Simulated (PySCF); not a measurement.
# MP2/STO-3G run of InH2Cl (SMILES [H][In]([H])[Cl])

Aim: the vertical singlet–triplet gap of InH2Cl at MP2/STO-3G, from 2 runs. Input form: a Python script.

The results are computed with PySCF 2.14.0.

3 further runs of the same task are left out: 3 set aside as unsound or not needed.

### Step 1. Starting point

InH2Cl: 4 atoms, total charge 0, spin state singlet. As SMILES, `[H][In]([H])[Cl]`. The shape comes from GFN2-xTB, which is rough for such elements, and wasn't checked as a minimum.

Bond lengths: In1–Cl4 2.278 Å, In1–H2 1.713 Å, In1–H3 1.713 Å. Angles: H2–In1–Cl4 120.3°, H3–In1–Cl4 120.3°, H2–In1–H3 119.4°.

### Step 2. A single-point energy at MP2/STO-3G

calc.py

```python
# InH2Cl
from pyscf import gto, mp

system = gto.M(
    atom=[
    ('In', (0.070210, 0.117850, -0.000370)),
    ('H', (1.783010, 0.101380, 0.011370)),
    ('H', (-0.755080, 1.618480, -0.019870)),
    ('Cl', (-1.098140, -1.837720, 0.008870)),
],
    max_memory=1860,
    spin=0,
    verbose=3,
    basis='sto-3g',
)

mf = system.RHF()
mf.conv_tol = 1e-10
mf.kernel()
if not mf.converged:
    mf = mf.newton().run(mf.mo_coeff, mf.mo_occ)

pt = mp.MP2(mf, frozen=23).run()
etot = pt.e_tot
print('Final energy', etot)
```

Started as:

```bash
$ OMP_NUM_THREADS=1 python calc.py
```

What it wrote:

```text
converged SCF energy = -6138.69151321238
E(RMP2) = -6138.72260164897  E_corr = -0.031088436590848
E(SCS-RMP2) = -6138.72716901427  E_corr = -0.0356558018870663
Final energy -6138.722601648975
```

It took 0.95 s on 1 thread of Intel Xeon Platinum 8488C (Sapphire Rapids), shared host; peak memory 0.12 GiB.

### Step 3. The triplet at the same level

input.py

```python
from pyscf import gto, mp

mol = gto.M(
    atom=[
    ('In', (0.070210, 0.117850, -0.000370)),
    ('H', (1.783010, 0.101380, 0.011370)),
    ('H', (-0.755080, 1.618480, -0.019870)),
    ('Cl', (-1.098140, -1.837720, 0.008870)),
],
    max_memory=1860,
    verbose=3,
    spin=2,
    basis='sto-3g',
)

hf = mol.UHF()
hf.conv_tol = 1e-10
hf.kernel()
if not hf.converged:
    hf = hf.newton().run(hf.mo_coeff, hf.mo_occ)

pt = mp.MP2(hf, frozen=23).run()
e_final = pt.e_tot
print('Final energy', e_final)
```

Started as:

```bash
$ OMP_NUM_THREADS=1 python input.py
```

What it wrote:

```text
WARN: HOMO -0.238680751482073 >= LUMO -0.58904687860821

converged SCF energy = -6138.46358891982  <S^2> = 2.0365871  2S+1 = 3.024293
E(UMP2) = -6138.49769024669  E_corr = -0.0341013268709733
E(SCS-UMP2) = -6138.5017688456  E_corr = -0.0381799257813232
Final energy -6138.497690246694
```

Wall time 1.4 s (1 thread of Intel Xeon Platinum 8488C (Sapphire Rapids), shared host); peak memory 0.12 GiB.

### Step 4. Results

At MP2/STO-3G, 23 core orbitals frozen:

| quantity | value |
| --- | --- |
| singlet: total energy | -6138.72260 Eh |
| singlet: dipole moment (Hartree–Fock density) | 2.76 D |
| singlet: HOMO energy (Hartree–Fock orbitals) | -8.72 eV |
| singlet: LUMO energy (Hartree–Fock orbitals) | 5.14 eV |
| singlet: HOMO–LUMO gap (Hartree–Fock orbitals) | 13.87 eV |
| singlet: correlation energy (23 core orbitals frozen) | -31.1 mEh |
| triplet: total energy | -6138.49769 Eh |
| triplet: dipole moment (Hartree–Fock density) | 3.92 D |
| triplet: HOMO energy (Hartree–Fock orbitals) (highest over α and β) | -2.61 eV |
| triplet: LUMO energy (Hartree–Fock orbitals) (lowest over α and β) | -0.78 eV |
| triplet: correlation energy (23 core orbitals frozen) | -34.1 mEh |
| triplet: ⟨S²⟩ of the reference determinant | 2.037 |
| vertical energy of the triplet above the singlet | 6.120 eV |

**Reading.** At this shape the triplet lies 6.12 eV (591 kJ/mol) above the singlet. In a minimal basis such a difference can be off by several eV, whatever the method. Relativity is left out (singlet) although the molecule holds a heavy atom. Relativity is left out (triplet) although the molecule holds a heavy atom.
